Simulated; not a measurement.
# Al + NaCl (NaAlCl) radical: an exchange reaction of three atoms

A grid of calculations on Al + NaCl (the system Al + ClNa), spin multiplicity 2, to see where the energy is lowest and how it rises around there.

The runs use an electronic-structure code; UHF/def2-SVPD.

## 1. Reference: Al radical by itself, as typed

Input file input.yaml:

```yaml
crystal:
  periodic: [false, false, false]
  atoms:
    - { symbol: Al, position_ang: [0.0, 0.0, 0.0] }
magnetization:
  spin_polarized: true
  initial_magnetization: 1
basis:
  gaussian: { orbitals: def2-SVPD }
hamiltonian:
  xc: hf
```

Started as:

```
dft run input.yaml --threads 1 --pin off --max-ram 2560MiB --backend cpu --events-out ev --progress --plain --runs-dir out
```

Standard output:

```text
Warning: RAYON_NUM_THREADS=1 ignored (pool sized by the plan → 1); use --threads N
Engine: dft, aarch64-unknown-linux-gnu
Functional definition: HF
  exchange = exact_x
  correlation = 0
129 factors; integrals over basis functions are off by at most 2.3e-4 eV
mean field evaluation 1: about -6579.2870 eV, gradient 2.8e0 eV
mean field evaluation 2: about -6579.2870 eV, gradient 2.8e0 eV
mean field evaluation 4: about -6579.4610 eV, gradient 1.4e-1 eV
mean field evaluation 8: about -6579.4612 eV, gradient 4.2e-5 eV
mean field evaluation 16: about -6578.7083 eV, gradient 3.1e0 eV
mean field evaluation 32: about -6579.4613 eV, gradient 2.2e-2 eV
mean field -6579.46119163 eV, -241.7907390733 hartree, gradient 4.2e-5 eV, S^2 0.767410; 1 other end points of the search recorded, 0 dependent functions left out
reference -6579.46119163 eV, -241.7907390733 hartree; 7, 6 occupied and 17, 18 virtual orbitals, 129 factors
Total energy: -6579.46119163 eV, -241.7907390733 hartree
```

Wall time 0.19 s (1 thread of Arm Neoverse N1, shared host); peak memory 0.057 GiB.

## 2. Reference run: NaCl, relaxed

Input file input.yaml:

```yaml
crystal:
  periodic: [false, false, false]
  atoms:
    - { symbol: Na, position_ang: [0.0, 0.0, 0.0] }
    - { symbol: Cl, position_ang: [2.68, 0.0, 0.0] }
basis:
  gaussian: { orbitals: def2-SVPD }
hamiltonian:
  xc: hf
output:
  forces: true
relax:
  f_tol: 0.003
  max_steps: 120
```

Started as:

```
dft run input.yaml --threads 1 --pin off --max-ram 2560MiB --backend cpu --events-out ev --progress --plain --runs-dir out
```

Standard output (excerpt; [...] marks lines left out):

```text
Warning: RAYON_NUM_THREADS=1 ignored (pool sized by the plan → 1); use --threads N
[...]
Functional definition: HF
[...]
428 factors; integrals over basis functions are off by at most 1.4e-4 eV
[...]
mean field -16904.53806320 eV, -621.2303155152 hartree, gradient 1.3e-5 eV, S^2 0.000000; 0 other end points of the search recorded, 0 dependent functions left out
[...]
reference -16904.53806320 eV, -621.2303155152 hartree; 14, 14 occupied and 31, 31 virtual orbitals, 428 factors
relax step   1: F+E_penalty+E_count = -16904.53806320 eV  Δ(F+E_penalty+E_count) = +0.000e0 eV  max|allowed force component| = 1.074e0 eV/Å  Δτ_max = 0.0000 Å  (22 SCF iters, accepted)
[...]
relax step   4: F+E_penalty+E_count = -16904.71217317 eV  Δ(F+E_penalty+E_count) = -2.785e-2 eV  max|allowed force component| = 1.379e-2 eV/Å  Δτ_max = 0.0427 Å  (22 SCF iters, accepted)
[...]
relax step   5: F+E_penalty+E_count = -16904.71218770 eV  Δ(F+E_penalty+E_count) = -1.453e-5 eV  max|allowed force component| = 2.615e-4 eV/Å  Δτ_max = 0.0010 Å  (16 SCF iters, accepted)
428 factors; integrals over basis functions are off by at most 1.6e-4 eV
mean field -16904.71218770 eV, -621.2367144724 hartree, gradient 9.1e-6 eV, S^2 0.000000; 1 other end points of the search recorded, 0 dependent functions left out
[...]
reference -16904.71218770 eV, -621.2367144724 hartree; 14, 14 occupied and 31, 31 virtual orbitals, 428 factors
Total energy: -16904.71218770 eV, -621.2367144724 hartree
Atom 0 at     0.136594     0.000000    -0.000000 Å, force    -0.000262    -0.000000    -0.000000 eV/Å
Atom 1 at     2.543406    -0.000000     0.000000 Å, force     0.000262     0.000000    -0.000000 eV/Å
Dipole moment:    -2.002105     0.000000     0.000000 e Å
```

It took 2.7 s on 1 thread of Arm Neoverse N1, shared host; peak memory 0.076 GiB.

Step by step:

```csv
step,energy from step 1 (eV),largest force component (eV/Å)
1,0.0000,1.0744
2,-0.1363,0.6060
3,-0.1463,0.6746
4,-0.1741,0.0138
5,-0.1741,0.0003
```

The bond:

```csv
bond,before (Å),after (Å),change (Å)
Na1–Cl2,2.680,2.407,-0.273
```

## 3. The grid

- distance Al1–Na2: 17 values from 2.296 to 4.296 Å
- distance Na2–Cl3: 17 values from 2.144 to 4.144 Å

Nothing else is relaxed (the angle Al1–Na2–Cl3 is fixed at 180 degrees). Energies count from Al far from the relaxed NaCl (each part in its own basis). Points are written as (first, second).

Of the runs on the grid, 3 are shown in the steps below; the others differ only in the two coordinates.

## 4. Point (3.525 Å, 2.474 Å)

Input file input.yaml:

```yaml
crystal:
  periodic: [false, false, false]
  atoms:
    - { symbol: Al, position_ang: [-3.525, 0.0, 0.0] }
    - { symbol: Na, position_ang: [0.0, 0.0, 0.0] }
    - { symbol: Cl, position_ang: [2.474, 0.0, 0.0] }
magnetization:
  spin_polarized: true
  initial_magnetization: 1
basis:
  gaussian: { orbitals: def2-SVPD }
hamiltonian:
  xc: hf
output:
  forces: true
```

Started as:

```
dft run input.yaml --threads 1 --pin off --max-ram 2560MiB --backend cpu --events-out ev --progress --plain --runs-dir out
```

Standard output (excerpt; [...] marks lines left out):

```text
Warning: RAYON_NUM_THREADS=1 ignored (pool sized by the plan → 1); use --threads N
[...]
Functional definition: HF
[...]
616 factors; integrals over basis functions are off by at most 7.6e-4 eV
[...]
mean field -23484.52691072 eV, -863.0404455847 hartree, gradient 2.0e-5 eV, S^2 0.769102; 3 other end points of the search recorded, 0 dependent functions left out
[...]
reference -23484.52691072 eV, -863.0404455847 hartree; 21, 20 occupied and 48, 49 virtual orbitals, 616 factors
Total energy: -23484.52691072 eV, -863.0404455847 hartree
Atom 0 at    -3.525000     0.000000     0.000000 Å, force    -0.013113    -0.000000     0.000000 eV/Å
Atom 1 at     0.000000     0.000000     0.000000 Å, force     0.277876     0.000000     0.000000 eV/Å
Atom 2 at     2.474000     0.000000     0.000000 Å, force    -0.264762    -0.000000    -0.000000 eV/Å
Dipole moment:    -2.494444    -0.000000     0.000000 e Å
```

Run time: 4.2 s. Hardware: 1 thread of Arm Neoverse N1, shared host; peak memory 0.13 GiB.

On the map this point reads −8.2 kcal/mol.

## 5. Grid point (2.626 Å, 2.474 Å)

input.yaml: that of step 4 with these lines changed.

```diff
@@ -3,3 +3,3 @@
   atoms:
-    - { symbol: Al, position_ang: [-3.525, 0.0, 0.0] }
+    - { symbol: Al, position_ang: [-2.626, 0.0, 0.0] }
     - { symbol: Na, position_ang: [0.0, 0.0, 0.0] }
```

Started as:

```
dft run input.yaml --threads 1 --pin off --max-ram 2560MiB --backend cpu --events-out ev --progress --plain --runs-dir out
```

Standard output (excerpt; [...] marks lines left out):

```text
Warning: RAYON_NUM_THREADS=1 ignored (pool sized by the plan → 1); use --threads N
[...]
Functional definition: HF
[...]
616 factors; integrals over basis functions are off by at most 7.2e-4 eV
[...]
mean field -23483.93137747 eV, -863.0185601415 hartree, gradient 7.3e-6 eV, S^2 0.766310; 3 other end points of the search recorded, 0 dependent functions left out
[...]
reference -23483.93137747 eV, -863.0185601415 hartree; 21, 20 occupied and 48, 49 virtual orbitals, 616 factors
Total energy: -23483.93137747 eV, -863.0185601415 hartree
Atom 0 at    -2.626000     0.000000     0.000000 Å, force    -1.956243     0.000000    -0.000000 eV/Å
Atom 1 at     0.000000     0.000000     0.000000 Å, force     2.192656    -0.000000     0.000000 eV/Å
Atom 2 at     2.474000     0.000000     0.000000 Å, force    -0.236413     0.000000    -0.000000 eV/Å
Dipole moment:    -2.350610    -0.000000    -0.000000 e Å
```

Run time: 4.2 s. Hardware: 1 thread of Arm Neoverse N1, shared host; peak memory 0.13 GiB.

That is 5.6 kcal/mol from the zero.

## 6. Point (3.382 Å, 2.278 Å)

Input file input.yaml:

```yaml
crystal:
  periodic: [false, false, false]
  atoms:
    - { symbol: Al, position_ang: [-3.382, 0.0, 0.0] }
    - { symbol: Na, position_ang: [0.0, 0.0, 0.0] }
    - { symbol: Cl, position_ang: [2.278, 0.0, 0.0] }
magnetization:
  spin_polarized: true
  initial_magnetization: 1
basis:
  gaussian: { orbitals: def2-SVPD }
hamiltonian:
  xc: hf
output:
  forces: true
```

Started as:

```
dft run input.yaml --threads 1 --pin off --max-ram 2560MiB --backend cpu --events-out ev --progress --plain --runs-dir out
```

Standard output (excerpt; [...] marks lines left out):

```text
Warning: RAYON_NUM_THREADS=1 ignored (pool sized by the plan → 1); use --threads N
[...]
Functional definition: HF
[...]
616 factors; integrals over basis functions are off by at most 6.6e-4 eV
[...]
mean field -23484.44290023 eV, -863.0373582563 hartree, gradient 1.6e-5 eV, S^2 0.769319; 3 other end points of the search recorded, 0 dependent functions left out
[...]
reference -23484.44290023 eV, -863.0373582563 hartree; 21, 20 occupied and 48, 49 virtual orbitals, 616 factors
Total energy: -23484.44290023 eV, -863.0373582563 hartree
Atom 0 at    -3.382000     0.000000     0.000000 Å, force    -0.121399    -0.000000    -0.000000 eV/Å
Atom 1 at     0.000000     0.000000     0.000000 Å, force    -1.087661     0.000000     0.000000 eV/Å
Atom 2 at     2.278000     0.000000     0.000000 Å, force     1.209060    -0.000000    -0.000000 eV/Å
Dipole moment:    -2.286323     0.000000    -0.000000 e Å
```

Wall time 4.2 s (1 thread of Arm Neoverse N1, shared host); peak memory 0.13 GiB.

Energy on the map's scale: −6.2 kcal/mol.

## 7. The map

289 points were computed. Energies in kcal/mol, from Al far from the relaxed NaCl (each part in its own basis); the table lists every other line.

```
distance Na2–Cl3 (Å) ↓, distance Al1–Na2 (Å) →  2.296  2.430  2.626  2.855  3.108  3.382  3.672  3.977  4.296
                                         4.144   69.1   57.1   45.7   38.1   34.1   32.5   32.7   33.7   35.3
                                         3.825   62.3   50.4   38.9   31.3   27.3   25.8   25.9   26.9   28.3
                                         3.520   54.8   42.9   31.5   23.9   19.9   18.3   18.3   19.3   20.7
                                         3.230   46.9   35.0   23.6   16.0   11.9   10.4   10.4   11.2   12.5
                                         2.956   39.1   27.2   15.7    8.1    4.0    2.4    2.4    3.2    4.4
                                         2.703   32.4   20.6    9.1    1.5   −2.7   −4.3   −4.4   −3.6   −2.5
                                         2.474   28.7   17.1    5.6   −2.1   −6.3   −8.0   −8.1   −7.4   −6.3
                                         2.278   30.3   19.0    7.4   −0.3   −4.5   −6.2   −6.4   −5.7   −4.7
                                         2.144   36.3   25.5   13.9    6.1    1.9    0.1   −0.1    0.5    1.5
```

The ⟨S²⟩ (ħ²) at each point:

| distance Na2–Cl3 (Å) ↓, distance Al1–Na2 (Å) → | 2.296 | 2.430 | 2.626 | 2.855 | 3.108 | 3.382 | 3.672 | 3.977 | 4.296 |
| --- | --- | --- | --- | --- | --- | --- | --- | --- | --- |
| 4.144 | 0.763 | 0.763 | 0.765 | 0.766 | 0.768 | 0.769 | 0.769 | 0.769 | 0.769 |
| 3.825 | 0.763 | 0.763 | 0.765 | 0.766 | 0.768 | 0.769 | 0.769 | 0.769 | 0.768 |
| 3.520 | 0.763 | 0.764 | 0.765 | 0.767 | 0.768 | 0.769 | 0.769 | 0.769 | 0.768 |
| 3.230 | 0.764 | 0.764 | 0.765 | 0.767 | 0.768 | 0.769 | 0.769 | 0.769 | 0.768 |
| 2.956 | 0.774 | 0.764 | 0.765 | 0.767 | 0.768 | 0.769 | 0.769 | 0.769 | 0.768 |
| 2.703 | 0.783 | 0.764 | 0.766 | 0.767 | 0.769 | 0.769 | 0.769 | 0.768 | 0.768 |
| 2.474 | 0.786 | 0.765 | 0.766 | 0.768 | 0.769 | 0.769 | 0.769 | 0.768 | 0.768 |
| 2.278 | 0.782 | 0.765 | 0.767 | 0.768 | 0.769 | 0.769 | 0.769 | 0.768 | 0.768 |
| 2.144 | 0.766 | 0.765 | 0.767 | 0.769 | 0.769 | 0.769 | 0.769 | 0.768 | 0.768 |

## 8. Summary of results

| quantity | value |
| --- | --- |
| lowest point | (3.525 Å, 2.474 Å), −8.2 kcal/mol |
| highest computed point | (2.296 Å, 4.144 Å), 77.3 kcal/mol above the lowest |
| ⟨S²⟩ (ħ²) | 0.763 at (2.296 Å, 4.144 Å) to 0.786 at (2.296 Å, 2.474 Å); 0.769 at the lowest point |
| time for the whole task | 28 min on 1 thread, shared host |

What this shows: The lowest computed point is at (3.525 Å, 2.474 Å), −8.2 kcal/mol from Al far from the relaxed NaCl (each part in its own basis). The grid shows no well of another kind. The highest computed point, (2.296 Å, 4.144 Å), lies 77.3 kcal/mol above the lowest. Round the minimum the two coordinates are nearly uncoupled.
